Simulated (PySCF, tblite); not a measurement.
**C4H6BF5: geometry, infrared bands and NMR shifts**

What infrared bands and NMR shifts should C4H6BF5 (`FB(F)CCCC(F)(F)F`) show?

Programs: tblite 0.8.0 and PySCF 2.14.0, with density-fitted response routines of our own. Each step states its level of theory. These are calculated values for one molecule in the gas phase, unless marked as measured. Atoms are numbered from 0 throughout.

### 1 The molecule as given

16 atoms, charge 0, multiplicity 1; geometry from: force field or distance geometry start.

Bonds of the start (Å): F0–B1 1.48, B1–F2 1.43, B1–C3 1.57, C3–C4 1.49, C4–C5 1.53, C5–C6 1.52, C6–F7 1.38, C6–F8 1.39, C6–F9 1.38, C3–H10 1.11, C3–H11 1.13, C4–H12 1.12, C4–H13 1.12, C5–H14 1.10, C5–H15 1.10.

### 2 Geometry optimisation with GFN2-xTB

What the job is given:

```
{"job": {"kind": "relax", "xc": "GFN2-xTB", "basis": "xTB"}, "charge": 0, "multiplicity": 1}
F      3.644000    -0.084500    -0.591000
B      2.261300     0.320500    -0.272900
F      2.048900     1.733200    -0.190800
C      1.400000    -0.771600     0.463700
C      0.024200    -0.349300     0.858400
C     -0.826400     0.066600    -0.344800
C     -2.195200     0.486100     0.180400
F     -1.972300     1.537200     1.050200
F     -2.936100     0.977200    -0.884600
F     -2.887000    -0.562000     0.756300
H      1.372800    -1.646400    -0.217600
H      1.948300    -1.054300     1.416200
H     -0.495000    -1.231200     1.302700
H     -0.007200     0.438400     1.651700
H     -0.438300     0.934000    -0.896900
H     -0.949800    -0.785100    -1.024600
```

On the command line:

```bash
$ OMP_NUM_THREADS=1 python probes_run.py task.json out
```

This one command runs all jobs of the session in turn.

Output:

```text
step      E/eV     max force
  0    -995.90098    3.867
  1    -996.56405    2.373
  2    -996.79251    2.979
  3    -996.89331    0.884
  4    -996.93265    0.366
  5    -996.95737    0.404
  6    -996.96780    0.309
  7    -996.98146    0.270
  8    -996.98835    0.193
  9    -996.99348    0.160
 10    -996.99681    0.121
 11    -996.99936    0.105
 12    -997.00100    0.097
 13    -997.00231    0.112
 14    -997.00364    0.108
 15    -997.00505    0.085
 16    -997.00613    0.084
 17    -997.00685    0.076
 18    -997.00753    0.074
 19    -997.00841    0.101
 20    -997.00946    0.089
 21    -997.01045    0.086
 22    -997.01127    0.067
 23    -997.01203    0.071
 24    -997.01277    0.068
 25    -997.01337    0.056
 26    -997.01379    0.051
 27    -997.01414    0.041
 28    -997.01446    0.049
 29    -997.01470    0.038
 30    -997.01483    0.034
 31    -997.01493    0.027
 32    -997.01504    0.025
 33    -997.01515    0.025
 34    -997.01522    0.017
 35    -997.01527    0.014
 36    -997.01531    0.017
 37    -997.01536    0.017
 38    -997.01540    0.016
 39    -997.01543    0.016
 40    -997.01546    0.013
 41    -997.01549    0.017
 42    -997.01553    0.019
 43    -997.01556    0.016
 44    -997.01559    0.015
 45    -997.01562    0.012
 46    -997.01566    0.017
 47    -997.01570    0.016
 48    -997.01573    0.012
 49    -997.01575    0.011
 50    -997.01578    0.014
 51    -997.01582    0.023
 52    -997.01589    0.026
 53    -997.01597    0.020
 54    -997.01603    0.013
 55    -997.01605    0.013
 56    -997.01607    0.014
 57    -997.01609    0.013
 58    -997.01611    0.010
 59    -997.01612    0.008
```

Step by step: (not every step is listed)

```
step  energy from step 0 (eV)  largest force (eV/Å)
   0                   0.0000                3.8672
   1                  -0.6631                2.3729
   2                  -0.8915                2.9792
   3                  -0.9923                0.8841
   4                  -1.0317                0.3662
   5                  -1.0564                0.4036
   6                  -1.0668                0.3093
   7                  -1.0805                0.2704
   8                  -1.0874                0.1925
  12                  -1.1000                0.0967
  16                  -1.1051                0.0837
  20                  -1.1085                0.0889
  24                  -1.1118                0.0679
  28                  -1.1135                0.0485
  32                  -1.1141                0.0253
  36                  -1.1143                0.0170
  40                  -1.1145                0.0125
  44                  -1.1146                0.0152
  48                  -1.1147                0.0119
  52                  -1.1149                0.0263
  54                  -1.1150                0.0134
  55                  -1.1151                0.0134
  56                  -1.1151                0.0144
  57                  -1.1151                0.0134
  58                  -1.1151                0.0105
  59                  -1.1151                0.0078
```

Close pairs (by a distance rule), those that changed most:

```csv
bond,before (Å),after (Å),change (Å)
F0–B1,1.475,1.316,-0.159
B1–F2,1.431,1.316,-0.115
C6–F8,1.387,1.343,-0.045
C6–F7,1.382,1.340,-0.042
C3–H11,1.135,1.093,-0.041
C3–C4,1.492,1.533,+0.041
C6–F9,1.382,1.343,-0.038
C4–H13,1.118,1.091,-0.027
```

The end geometry stands in the next job.

### 3 Harmonic vibrations with GFN2-xTB

What the job is given:

```
{"job": {"kind": "ir", "xc": "GFN2-xTB", "basis": "xTB"}, "charge": 0, "multiplicity": 1}
F      3.551675     0.045283    -0.638726
B      2.356764     0.317945    -0.158911
F      2.029077     1.590375    -0.236863
C      1.429265    -0.801559     0.461475
C      0.031873    -0.344723     0.896925
C     -0.814078     0.090457    -0.300707
C     -2.204801     0.502940     0.134245
F     -2.195118     1.522389     1.004108
F     -2.960659     0.892780    -0.904557
F     -2.873063    -0.497697     0.731174
H      1.337075    -1.630952    -0.244709
H      1.943623    -1.222301     1.329766
H     -0.473661    -1.164494     1.411009
H      0.120067     0.490925     1.592933
H     -0.360280     0.944404    -0.805207
H     -0.925356    -0.726828    -1.015885
```

Output:

```text
mode    cm-1     km/mol
  1      25.8      0.36
  2      35.1      3.39
  3      58.0      2.32
  4     103.7      1.50
  5     148.8      1.31
  6     171.1      1.00
  7     254.8      4.81
  8     332.3      0.88
  9     357.5      6.32
 10     395.8     15.25
 11     413.6     28.03
 12     475.2      5.52
 13     486.5      5.18
 14     498.7     18.28
 15     601.1     34.81
 16     725.8      6.54
 17     776.5     74.99
 18     815.1     13.73
 19     841.5     29.69
 20     966.1    109.59
 21    1005.8      5.62
 22    1038.2    106.67
 23    1063.4    225.95
 24    1115.2     26.92
 25    1157.4     71.24
 26    1184.2    121.13
 27    1192.0    164.61
 28    1235.4    196.55
 29    1262.4     40.27
 30    1281.2    302.18
 31    1293.0    132.14
 32    1332.8    185.49
 33    1362.3     13.72
 34    1442.7      8.29
 35    1448.0     12.14
 36    1482.3      3.05
 37    2960.6     10.61
 38    2981.9     11.26
 39    2989.7     11.39
 40    2995.7      7.13
 41    3008.0     27.46
 42    3014.5      8.75
```

The strongest bands and the atoms that carry them (share of the mass-weighted mode):

| cm⁻¹ | km/mol | atoms |
| --- | --- | --- |
| 966 | 109.6 | C6 19 %, H14 12 %, H15 11 % |
| 1063 | 225.9 | C6 58 %, F8 15 % |
| 1184 | 121.1 | C6 23 %, H11 18 %, H15 15 %, H12 10 % |
| 1192 | 164.6 | C6 60 %, H14 12 % |
| 1235 | 196.6 | B1 43 %, H10 17 %, F0 15 % |
| 1281 | 302.2 | B1 31 %, H13 19 %, H14 13 % |
| 1293 | 132.1 | B1 35 %, C5 11 %, H15 11 %, H14 10 % |
| 1333 | 185.5 | C3 29 %, B1 21 %, H10 21 %, H11 10 % |

### 4 NMR shieldings: PBE0/pcSseg-1

Same as in step 3 but for these lines:

```diff
@@ -1,2 +1,2 @@
-{"job": {"kind": "ir", "xc": "GFN2-xTB", "basis": "xTB"}, "charge": 0, "multiplicity": 1}
+{"job": {"kind": "nmr", "xc": "PBE0", "basis": "pcSseg-1"}, "charge": 0, "multiplicity": 1}
 F      3.551675     0.045283    -0.638726
```

Level: GIAO PBE0/pcSseg-1 NMR shielding, non-relativistic, gas phase.

Output:

```text
coarse grid: 14584 points
cycle   1  E = -679.2426603937  dE =  1.348e+00  |g| = 1.049e+00  |ddm| = 3.437e+00
cycle   2  E = -679.0881450848  dE =  1.545e-01  |g| = 1.501e+00  |ddm| = 1.208e+00
cycle   3  E = -679.4247995028  dE = -3.367e-01  |g| = 7.080e-02  |ddm| = 7.135e-01
cycle   4  E = -679.4255701564  dE = -7.707e-04  |g| = 3.943e-02  |ddm| = 7.319e-02
cycle   5  E = -679.4259049124  dE = -3.348e-04  |g| = 4.998e-03  |ddm| = 3.047e-02
cycle   6  E = -679.4259094769  dE = -4.565e-06  |g| = 1.467e-03  |ddm| = 4.815e-03
final grid: 146296 points
cycle   7  E = -679.5130446028  dE = -8.749e-05  |g| = 9.077e-03  |ddm| = 2.635e-02
cycle   8  E = -679.5130354628  dE =  9.140e-06  |g| = 1.171e-02  |ddm| = 1.355e-02
cycle   9  E = -679.5130614444  dE = -2.598e-05  |g| = 8.296e-04  |ddm| = 7.344e-03
cycle  10  E = -679.5130615409  dE = -9.644e-08  |g| = 3.053e-04  |ddm| = 6.608e-04
cycle  11  E = -679.5130615564  dE = -1.554e-08  |g| = 6.637e-05  |ddm| = 1.999e-04
cycle  12  E = -679.5130615572  dE = -8.158e-10  |g| = 1.670e-05  |ddm| = 5.366e-05
converged SCF energy = -679.5130615572

GIAO shielding tensors (ppm)
atom      isotropic    diamagn.    paramagn.     s11        s22        s33       span
  0 F      233.386     464.419    -231.033     51.942    288.118    360.097    308.155
  1 B       71.597     192.345    -120.748     44.972     79.406     90.415     45.443
  2 F      242.499     471.072    -228.573     57.144    292.240    378.112    320.967
  3 C      172.731     252.948     -80.217    160.248    168.930    189.016     28.768
  4 C      166.937     250.136     -83.199    157.945    169.884    172.981     15.035
  5 C      147.312     252.144    -104.831    126.174    143.295    172.467     46.293
  6 C       51.264     244.072    -192.808     47.126     48.898     57.768     10.641
  7 F      262.255     474.013    -211.758    171.758    269.484    345.523    173.765
  8 F      250.535     471.149    -220.614    160.288    248.346    342.970    182.682
  9 F      260.497     473.173    -212.676    169.219    266.027    346.246    177.026
 10 H       30.701      31.192      -0.491     25.886     29.801     36.415     10.529
 11 H       30.245      28.931       1.314     24.894     28.548     37.293     12.399
 12 H       29.940      31.820      -1.880     23.669     30.676     35.474     11.805
 13 H       29.923      32.362      -2.440     25.184     30.257     34.327      9.143
 14 H       29.389      32.412      -3.023     24.495     30.643     33.030      8.535
 15 H       29.947      32.054      -2.107     25.649     30.372     33.819      8.170
```

Run time: 34 s. Hardware: 1 thread of Arm Neoverse V1, shared host; peak memory 0.85 GiB.

Shifts follow as δ = σ(reference) − σ, with reference shieldings (ppm) from runs at the same level and on the same kind of geometry: ¹H TMS 31.72, ¹³C TMS 186.9, ¹⁹F CFCl3 170.9, ¹¹B BF3·OEt2 100.1. The references are single molecules in the gas phase, so shifts against H2O, NH3, PH3, H3PO4 or CFCl3 are not on the usual liquid scales and can be off by tens of ppm. Atoms listed in one row are averaged.

```
     atoms                         environment  σ (ppm)  δ (ppm)  δ scaled to CDCl3
        C6                          CF3 carbon     51.3    135.7              130.5
        C5                             sp3 CH2    147.3     39.6               36.7
        C4                             sp3 CH2    166.9     20.0               17.6
        C3                 sp3 CH2 bonded to B    172.7     14.2               11.9
  H14, H15              hydrogen on an sp3 CH2    29.67     2.05               2.04
  H12, H13              hydrogen on an sp3 CH2    29.93     1.79               1.79
  H10, H11  hydrogen on an sp3 CH2 bonded to B    30.47     1.24               1.28
    F0, F2                fluorine bonded to B    237.9    -67.0                  –
F7, F8, F9             fluorine of a CF3 group    257.8    -86.8                  –
        B1              boron bonded to C, 2 F     71.6     28.5                  –
```

The scaled column applies a straight-line fit of computed shieldings to shifts measured in CDCl3, and one for carbons that bear F (root-mean-square error 0.16 ppm for H, 1.9 ppm for C).

Charges from the same density, by scheme (e):

| atoms | Mulliken | IAO | Hirshfeld | ESP fit |
| --- | --- | --- | --- | --- |
| F0, F2 | -0.28 | -0.31 | -0.13 | -0.30 |
| B1 | 0.75 | 0.73 | 0.32 | 0.74 |
| C3 | -0.48 | -0.46 | -0.14 | -0.41 |
| C4 | -0.27 | -0.25 | -0.07 | 0.20 |
| C5 | -0.31 | -0.31 | -0.09 | -0.40 |
| C6 | 0.79 | 0.81 | 0.26 | 0.57 |
| F7, F8, F9 | -0.27 | -0.29 | -0.10 | -0.20 |

Mayer bond orders: F0–B1 1.14, B1–F2 1.11, B1–C3 0.98, C3–C4 1.03, C4–C5 1.01, C5–C6 1.04, C6–F7 1.00, C6–F8 1.00, C6–F9 0.99.

### 5 Summary of results

| quantity | value |
| --- | --- |
| strongest single infrared mode (GFN2-xTB) | 1281 cm⁻¹, 302 km/mol |
| zero-point energy (GFN2-xTB) | 66.2 kcal/mol |
| ¹³C shifts against TMS (PBE0/pcSseg-1) | 135.7, 39.6, 20.0, 14.2 ppm |
| ¹H shifts against TMS (PBE0/pcSseg-1, means over atoms taken as alike) | 2.05, 1.79, 1.24 ppm |
| ¹⁹F shifts against CFCl3 (PBE0/pcSseg-1, means over atoms taken as alike) | -67.0, -86.8 ppm |
| ¹¹B shifts against BF3·OEt2 (PBE0/pcSseg-1) | 28.5 ppm |

In words: The optimisation took 59 steps and gained 1.115 eV; among the close pairs (by a distance rule), F0–B1 changed most, from 1.475 to 1.316 Å. All 42 modes are real, so the xTB geometry is a minimum. The strongest single mode, at 1281 cm⁻¹, is spread over many atoms; the largest shares are those of B1, H13. Unscaled tight-binding wavenumbers are off by several per cent, some by more. Its intensities can rank the bands wrongly. At PBE0/pcSseg-1: The largest span, 315 ppm, is at F0, F2, where the paramagnetic term is -230 ppm.
